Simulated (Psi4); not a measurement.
# A workflow on CH5GaO (SMILES C[O][GaH2]), part 2 of 3

Psi4 1.11. Earlier steps stand in the parts before.

### 4 The doublet cation: a geometry optimisation at UCAM-B3LYP/def2-SVPD (density fitting) (run 3)

Input file run.py:

```python
import psi4

psi4.set_memory('1600 MB')
psi4.set_num_threads(1)
psi4.core.set_output_file('output.dat', False)

molecule = psi4.geometry("""
1 2
C     -0.636724     0.991052    -0.430024
O     -0.688587    -0.258632     0.204326
Ga     0.704283    -1.309203     0.582778
H     -1.232039     0.969400    -1.356536
H      0.392282     1.294099    -0.693445
H     -1.061268     1.766282     0.227299
H      2.097732    -0.758102     0.155522
H      0.320227    -2.631833     1.289810
symmetry c1
""")

psi4.set_options({
    'reference': 'uks',
    'geom_maxiter': 50,
})

result = psi4.optimize("cam-b3lyp/def2-SVPD")
print(f'cam-b3lyp/def2-SVPD energy: {result:.10f} Eh')
print(molecule.to_string(dtype='xyz', units='Angstrom'))
```

Command:

```bash
$ python run.py
```

output.dat:

```text
gradient() will perform analytic gradient computation.

   => Loading Basis Set <=

    Name: DEF2-SVPD
    Role: ORBITAL
    Keyword: BASIS

         ---------------------------------------------------------
                                   SCF
                              UKS Reference
                        1 Threads,   1525 MiB Core
         ---------------------------------------------------------

  ==> Geometry <==

    Molecular point group: c1
    Full point group: C1

    Geometry (in Angstrom), charge = 1, multiplicity = 2:

       Center              X                  Y                   Z               Mass
    ------------   -----------------  -----------------  -----------------  -----------------
         C           -0.934974547005     1.793692230891    -0.801699537033    12.000000000000
         O           -0.986837547005     0.544008230891    -0.167349537033    15.994914619570
         GA           0.406032452995    -0.506562769109     0.211102462967    68.925573500000
[... 4 lines of this table left out ...]
         H            0.021976452995    -1.829192769109     0.918134462967     1.007825032230

  Running in c1 symmetry.

  Rotational constants: A =      1.32348  B =      0.13094  C =      0.12191 [cm^-1]
  Rotational constants: A =  39676.98018  B =   3925.59890  C =   3654.77426 [MHz]
  Nuclear repulsion =  183.517561413581149

  Charge       = 1
  Multiplicity = 2
  Electrons    = 49
  Nalpha       = 25
  Nbeta        = 24

  ==> Algorithm <==

  SCF Algorithm Type is DF.
  DIIS enabled.
  MOM disabled.
  Fractional occupation disabled.
  Guess Type is SAD.
  Energy threshold   = 1.00e-08
  Density threshold  = 1.00e-08
  Integral threshold = 1.00e-12

  ==> Primary Basis <==

  Basis Set: DEF2-SVPD
    Blend: DEF2-SVPD
    Number of shells: 51
    Number of basis functions: 121
    Number of Cartesian functions: 129
    Spherical Harmonics?: true
    Max angular momentum: 2

  ==> DFT Potential <==

   => LibXC <=

    Version 7.1.2

   => Composite Functional: CAM-B3LYP <=

    CAM-B3LYP Hyb-GGA Exchange-Correlation Functional

    Deriv               =              1
    GGA                 =           TRUE
    Meta                =          FALSE

    Exchange Hybrid     =           TRUE
    MP2 Hybrid          =          FALSE

   => Exchange Functionals <=

    0.3500         Becke 88 [omega = 0.3300]
    0.4600   Short-range recipe for B88 functional - erf [omega = 0.3300]

   => Exact (HF) Exchange <=

    0.4600            HF,LR [omega = 0.3300]
    0.1900               HF

   => Correlation Functionals <=

    0.1900   Vosko, Wilk & Nusair (VWN5)
    0.8100   Lee, Yang & Parr

   => LibXC Density Thresholds  <==

    XC_HYB_GGA_XC_CAM_B3LYP:  1.00E-14

   => Molecular Quadrature <=

    Radial Scheme          =       TREUTLER
    Pruning Scheme         =           NONE
    Nuclear Scheme         =       TREUTLER

    Blocking Scheme        =         OCTREE
    BS radius alpha        =              1
    Pruning alpha          =              1
    Radial Points          =             75
    Spherical Points       =            302
    Total Points           =         174419
    Total Blocks           =           1349
    Max Points             =            256
    Max Functions          =            120
    Weights Tolerance      =       1.00E-15

   => Loading Basis Set <=

    Name: (DEF2-SVPD AUX)
    Role: JKFIT
    Keyword: DF_BASIS_SCF

  ==> Integral Setup <==

  DFHelper Memory: AOs need 0.171 GiB; user supplied 0.605 GiB.
  SCF_SUBTYPE=INCORE selected. In-core MEM_DF algorithm will be used.
  Using in-core AOs.

  ==> MemDFJK: Density-Fitted J/K Matrices <==

    J tasked:                   Yes
    K tasked:                   Yes
    wK tasked:                  Yes
    Omega:                3.300E-01
    Memory [MiB]:               619
    Algorithm:                 Core
    Schwarz Cutoff:           1E-12
    Mask sparsity (%):       0.8060
    Fitting Condition:        1E-10

   => Auxiliary Basis Set <=

  Basis Set: (DEF2-SVPD AUX)
    Blend: DEF2-UNIVERSAL-JKFIT
    Number of shells: 140
    Number of basis functions: 508
    Number of Cartesian functions: 653
    Spherical Harmonics?: true
    Max angular momentum: 5

  Cached 100.0% of DFT collocation blocks in 0.512 [GiB].

  Minimum eigenvalue in the overlap matrix is 2.9667524523E-04.
  Reciprocal condition number of the overlap matrix is 3.4716009254E-05.
    Using symmetric orthogonalization.

  ==> Pre-Iterations <==

  SCF Guess: Superposition of Atomic Densities via on-the-fly atomic UHF (no occupation information).

   -------------------------
    Irrep   Nso     Nmo
   -------------------------
     A        121     121
   -------------------------
    Total     121     121
   -------------------------

  ==> Iterations <==

                           Total Energy        Delta E     RMS |[F,P]|

[... 6 lines left out ...]
   @DF-UKS iter   6: -2040.55318190912271   -4.97325e-03   1.74991e-04 DIIS/ADIIS
[... 7 lines left out ...]
   @DF-UKS iter  14: -2040.55362653384145   -2.88765e-11   1.11727e-08 DIIS
[... 53 lines left out ...]
    Final Occupation by Irrep:
[... 16 lines left out ...]
    Total Energy =                      -2040.5536265338478188
[... 157 lines left out ...]
	  Convergence Criteria     1.00e-06 *    3.00e-04 *             o    1.20e-03 *             o~
[... 145 lines left out ...]
   @DF-UKS iter   5: -2040.57094533795430   -2.57642e-06   8.44012e-06 DIIS
[... 15 lines left out ...]
   @Spin Contamination Metric:   5.309491832E-03
[... 17 lines left out ...]
    One-Electron Energy =               -3181.6761278598933131
[... 30 lines left out ...]
 Dipole Z            :          2.9577683           -3.5915931           -0.6338248
[... 209 lines left out ...]
   @DF-UKS iter   0: -2040.58063903218749   -2.04058e+03   2.44125e-03
[... 7 lines left out ...]
   @DF-UKS iter   8: -2040.57588727965026   -7.85167e-09   2.16543e-07 DIIS
[... 15 lines left out ...]
   @S^2 Expected:                7.500000000E-01
[... 17 lines left out ...]
    Two-Electron Energy =                1030.8552282475488937
[... 72 lines left out ...]
    Weights Tolerance      =       1.00E-15
[... 149 lines left out ...]
   @DF-UKS iter   1: -2040.57729338531658    2.45522e-03   8.57210e-05 DIIS
[... 7 lines left out ...]
   @DF-UKS iter   9: -2040.57734953359977   -2.56045e-09   1.46509e-07 DIIS
[... 15 lines left out ...]
   @S^2 Observed:                7.557921722E-01
[... 17 lines left out ...]
    DFT Exchange-Correlation Energy =     -69.8801083517664949
[... 119 lines left out ...]
	                                 ==> Convergence Check <==
[... 120 lines left out ...]
   @DF-UKS iter   2: -2040.57760569625748   -9.72055e-06   3.44095e-05 DIIS
[... 7 lines left out ...]
   @DF-UKS iter  10: -2040.57761508130579   -2.08613e-07   1.54991e-07 DIIS
[... 15 lines left out ...]
   @S   Expected:                5.000000000E-01
[... 17 lines left out ...]
    Empirical Dispersion Energy =           0.0000000000000000
[... 120 lines left out ...]
	Measures of convergence in internal coordinates in au.
[... 119 lines left out ...]
   @DF-UKS iter   3: -2040.57681915609191   -1.35652e-05   2.52100e-05 DIIS
[... 7 lines left out ...]
   @DF-UKS iter  11: -2040.57685123007832   -2.67141e-08   1.30174e-07 DIIS
[... 15 lines left out ...]
   @S   Expected:                5.000000000E-01
[... 17 lines left out ...]
    Empirical Dispersion Energy =           0.0000000000000000
[... 120 lines left out ...]
	Measures of convergence in internal coordinates in au.
[... 113 lines left out ...]
   @DF-UKS iter   3: -2040.57775871546301   -6.12136e-06   1.53602e-05 DIIS
[... 7 lines left out ...]
   @DF-UKS iter  11: -2040.57777315893941   -7.75867e-09   8.94953e-08 DIIS
[... 15 lines left out ...]
   @S   Observed:                5.000000000E-01
[... 17 lines left out ...]
    VV10 Nonlocal Energy =                  0.0000000000000000
[... 124 lines left out ...]
	   Step    Total Energy     Delta E     Max Force     RMS Force      Max Disp      RMS Disp
[... 97 lines left out ...]
   @DF-UKS iter   4: -2040.57779770708476   -6.57069e-08   9.67363e-07 DIIS
[... 7 lines left out ...]
   @DF-UKS iter  12: -2040.57779779710540   -6.59384e-12   5.39091e-09 DIIS
[... 22 lines left out ...]
  @DF-UKS Final Energy: -2040.57779779710540
[... 33 lines left out ...]
 Dipole X            :          4.4482407           -4.8054587           -0.3572181
[... 171 lines left out ...]
    Weights Tolerance      =       1.00E-15
[... 39 lines left out ...]
   @DF-UKS iter   6: -2040.57780299909336   -3.50883e-09   1.35136e-07 DIIS
[... 15 lines left out ...]
   @S^2 Expected:                7.500000000E-01
[... 17 lines left out ...]
    Two-Electron Energy =                1028.2127152647526600
[... 72 lines left out ...]
    Weights Tolerance      =       1.00E-15
[... 149 lines left out ...]
   @DF-UKS iter   1: -2040.57780478109112   -7.55920e-04   4.03910e-06 DIIS
[... 7 lines left out ...]
   @DF-UKS iter   9: -2040.57780519004837   -4.52474e-10   3.99260e-08 DIIS
[... 15 lines left out ...]
   @S   Observed:                5.000000000E-01
[... 38 lines left out ...]
    Final Occupation by Irrep:
              A
    DOCC [    24 ]
    SOCC [     1 ]
    NA   [    25 ]
    NB   [    24 ]

  @DF-UKS Final Energy: -2040.57780519086191

   => Energetics <=

    Nuclear Repulsion Energy =            171.3921295438456411
    One-Electron Energy =               -3170.1859208158593901
    Two-Electron Energy =                1028.0942438225554270
    DFT Exchange-Correlation Energy =     -69.8782577414038144
    Empirical Dispersion Energy =           0.0000000000000000
    VV10 Nonlocal Energy =                  0.0000000000000000
    Total Energy =                      -2040.5778051908619091

  UHF NO Occupations:
  HONO-2 :   23  A 1.9995279
  HONO-1 :   24  A 1.9982579
  HONO-0 :   25  A 1.0000000
  LUNO+0 :   26  A 0.0017421
  LUNO+1 :   27  A 0.0004721
  LUNO+2 :   28  A 0.0003429
  LUNO+3 :   29  A 0.0001768

Computation Completed

Properties will be evaluated at   0.000000,   0.000000,   0.000000 [a0]

Properties computed using the SCF density matrix

 Multipole Moments:

 ------------------------------------------------------------------------------------
     Multipole            Electronic (a.u.)      Nuclear  (a.u.)        Total (a.u.)
 ------------------------------------------------------------------------------------

 L = 1.  Multiply by 2.5417464519 to convert [e a0] to [Debye]
 Dipole X            :          4.4684583           -4.8164752           -0.3480169
 Dipole Y            :         -7.4964990            8.6118362            1.1153372
 Dipole Z            :          3.2913175           -3.8156061           -0.5242885
 Magnitude           :                                                    1.2806137

 ------------------------------------------------------------------------------------

	total time  =         10 seconds =       0.17 minutes

         ------------------------------------------------------------
                                   SCF GRAD
         ------------------------------------------------------------

  ==> Geometry <==

    Molecular point group: c1
    Full point group: C1

    Geometry (in Angstrom), charge = 1, multiplicity = 2:

       Center              X                  Y                   Z               Mass
    ------------   -----------------  -----------------  -----------------  -----------------
         C           -1.029823774061     1.903896762846    -0.847509717548    12.000000000000
         O           -1.076056409859     0.703996941776    -0.237917144983    15.994914619570
         GA           0.457366032074    -0.570845377423     0.237970259343    68.925573500000
[... 4 lines of this table left out ...]
         H           -0.271082656322    -1.736298889202     0.901202584590     1.007825032230

  Nuclear repulsion =  171.392129543845641

   => Molecular Quadrature <=

    Radial Scheme          =       TREUTLER
    Pruning Scheme         =           NONE
    Nuclear Scheme         =       TREUTLER

    Blocking Scheme        =         OCTREE
    BS radius alpha        =              1
    Pruning alpha          =              1
    Radial Points          =             75
    Spherical Points       =            302
    Total Points           =         174550
    Total Blocks           =           1338
    Max Points             =            256
    Max Functions          =            120
    Weights Tolerance      =       1.00E-15

  -Total Gradient:
     Atom            X                  Y                   Z
    ------   -----------------  -----------------  -----------------
       1        0.000057881141     0.000077327183    -0.000053374548
       2        0.000101345771    -0.000132963268     0.000051290461
       3       -0.000063108124     0.000042166406    -0.000023351449
[... 4 lines of this table left out ...]
       8       -0.000046632266     0.000019179911     0.000003003904

	total time  =          2 seconds =       0.03 minutes

    			-----------------------------------------

    			 OPTKING 3.0: for geometry optimizations

    			        with contributions from

    			-----------------------------------------

	                            ===> Fragment 1 <==

	 Z (Atomic Numbers)          Masses                          Geom
	       6.000000            12.000000         -1.94608489  3.59784345 -1.60156125
	       8.000000            15.994915         -2.03345191  1.33036141 -0.44959824
	      31.000000            68.925573          0.86429654 -1.07874142  0.44969862
[... 4 lines of this table left out ...]
	       1.000000             1.007825         -0.51227198 -3.28112937  1.70302607

	 - Coordinate -           - BOHR/RAD -       - ANG/DEG -
	 R(1,2)           =         2.544823           1.346663
	 R(1,4)           =         2.120358           1.122045
	 R(1,5)           =         2.074749           1.097910
[... 18 lines of this table left out ...]
	 D(3,2,1,6)       =        -2.228642        -127.691796

	        --- Internal Coordinate Step in ANG or DEG, aJ/ANG or AJ/DEG ---
	-------------------------------------------------------------------------------
	           Coordinate      Previous         Force          Change          New
	           ----------      --------        ------          ------        ------
	               R(1,2)       1.34666       -0.00040        0.00006       1.34673
	               R(1,4)       1.12205       -0.00014       -0.00007       1.12197
	               R(1,5)       1.09791        0.00016        0.00002       1.09793
[... 18 lines of this table left out ...]
	           D(3,2,1,6)    -127.69180        0.00000        0.03056    -127.66124
	-------------------------------------------------------------------------------

	                                 ==> Convergence Check <==

	Measures of convergence in internal coordinates in au.

	Criteria marked as inactive (o), active & met (*), and active & unmet ( ).

	----------------------------------------------------------------------------------------------
	   Step    Total Energy     Delta E     Max Force     RMS Force      Max Disp      RMS Disp
	----------------------------------------------------------------------------------------------
	  Convergence Criteria     1.00e-06 *    3.00e-04 *             o    1.20e-03 *             o
	----------------------------------------------------------------------------------------------
	    10   -2040.57780519   -2.19e-06      1.36e-04 *    3.96e-05 o    1.04e-03 *    3.88e-04 o  ~
	----------------------------------------------------------------------------------------------

Next Geometry in Ang
	Fragment 1 (Ang)

	    C  -1.0300863426   1.9040975295  -0.8476384524
	    O  -1.0765048791   0.7042705297  -0.2377758237
	   Ga   0.4573629725  -0.5708791615   0.2382349740
[... 4 lines of this table left out ...]
	    H  -0.2705538654  -1.7369945306   0.9008918842

    Final optimized geometry and variables:
    Molecular point group: c1
    Full point group: C1

    Geometry (in Angstrom), charge = 1, multiplicity = 2:

    C           -1.029823774061     1.903896762846    -0.847509717548
    O           -1.076056409859     0.703996941776    -0.237917144983
    GA           0.457366032074    -0.570845377423     0.237970259343
[... 4 lines of this table left out ...]
    H           -0.271082656322    -1.736298889202     0.901202584590

[set-up sections that repeat, and orbital energies of the middle runs, are left out above]
```

Standard output:

```text
Some dependencies such as QCElemental have not yet finished migration to pydantic v2. If issues are encountered please downgrade pydantic or upgrade QCElemental as appropriate
	Previous geometry is closer to target in internal coordinates, so using that one.

	Best geometry has RMS(Delta(q)) = 6.00e-05

	Energy has increased in a minimization.
	Energy ratio indicates iffy step.
	Intrafrag trust radius decreased to   0.25.
	Previous geometry is closer to target in internal coordinates, so using that one.

	Best geometry has RMS(Delta(q)) = 3.55e-03

	Previous geometry is closer to target in internal coordinates, so using that one.

	Best geometry has RMS(Delta(q)) = 7.06e-07

	Previous geometry is closer to target in internal coordinates, so using that one.

	Best geometry has RMS(Delta(q)) = 1.67e-08

Optimizer: Optimization complete!
cam-b3lyp/def2-SVPD energy: -2040.5778051909 Eh
8
1 2 CGaH5O
C                    -1.029823774061     1.903896762846    -0.847509717548
O                    -1.076056409859     0.703996941776    -0.237917144983
Ga                    0.457366032074    -0.570845377423     0.237970259343
H                    -1.751529839215     1.875075217460    -1.706168418595
H                    -0.031225611017     2.258210491375    -1.135033230549
H                    -1.587235076343     2.632927194543    -0.201876132140
H                     1.701351200078     0.168124058783    -0.265939148524
H                    -0.271082656322    -1.736298889202     0.901202584590
```

Run time: 2.2 min. Hardware: 1 thread of AMD EPYC 9R45 (Zen 5), shared host; peak memory 1 GiB.

Step by step:

```csv
step,energy from the first frame kept (eV),largest force (eV/Å)
0,0.0000,4.9711
1,-0.4713,1.8790
2,-0.6057,0.8415
3,-0.6455,0.3747
4,-0.6528,0.2187
5,-0.6320,0.4483
6,-0.6571,0.1047
7,-0.6577,0.0664
8,-0.6579,0.0308
9,-0.6579,0.0090
```

After the run. Bond lengths: C1–O2 1.347 Å, O2–Ga3 2.050 Å, C1–H4 1.122 Å, C1–H5 1.098 Å, C1–H6 1.122 Å, Ga3–H7 1.532 Å, Ga3–H8 1.526 Å. Angles: C1–O2–Ga3 129.3°, O2–C1–H4 107.5°, O2–C1–H5 115.9°, O2–C1–H6 107.5°, O2–Ga3–H7 103.4°, O2–Ga3–H8 102.6°, H4–C1–H5 113.1°, H4–C1–H6 97.9°, H5–C1–H6 113.1°, H7–Ga3–H8 154.0°.

### 5 The doublet anion: a single-point energy at UCAM-B3LYP/def2-SVPD (density fitting) (run 4)

Input file job.inp:

```
memory 1600 mb

molecule {
  -1 2
  C     -0.636724     0.991052    -0.430024
  O     -0.688587    -0.258632     0.204326
  Ga     0.704283    -1.309203     0.582778
  H     -1.232039     0.969400    -1.356536
  H      0.392282     1.294099    -0.693445
  H     -1.061268     1.766282     0.227299
  H      2.097732    -0.758102     0.155522
  H      0.320227    -2.631833     1.289810
  symmetry c1
}

set globals {
  basis     def2-SVPD
  reference uks
}

energy('cam-b3lyp')
```

Command:

```bash
$ psi4 -i job.inp -o job.out -n 1
```

job.out (excerpt; [...] marks lines left out):

```text
[...]
  Running in c1 symmetry.
[...]
  Nuclear repulsion =  183.517561413581149
[...]
  Multiplicity = 2
[...]
  Nalpha       = 26
  Nbeta        = 25
[...]
    Number of basis functions: 121
[...]
   @DF-UKS iter   1: -2038.80321114873823   -1.70374e+00   2.20253e-02 DIIS/ADIIS
[...]
   @DF-UKS iter  10: -2040.91431871714576   -6.66748e-07   9.35816e-07 DIIS
[...]
   @S^2 Observed:                7.540213727E-01
[...]
  @DF-UKS Final Energy: -2040.91431871714576
   => Energetics <=
    Nuclear Repulsion Energy =            183.5175614135811486
    One-Electron Energy =               -3217.4563958466587792
    Two-Electron Energy =                1063.2247011452209335
    DFT Exchange-Correlation Energy =     -70.2001854292888368
    Empirical Dispersion Energy =           0.0000000000000000
    VV10 Nonlocal Energy =                  0.0000000000000000
    Total Energy =                      -2040.9143187171457612
[...]
```

Wall time 11 s (1 thread of AMD EPYC 9R45 (Zen 5), shared host); peak memory 0.92 GiB.

[end of part 2 of 3]
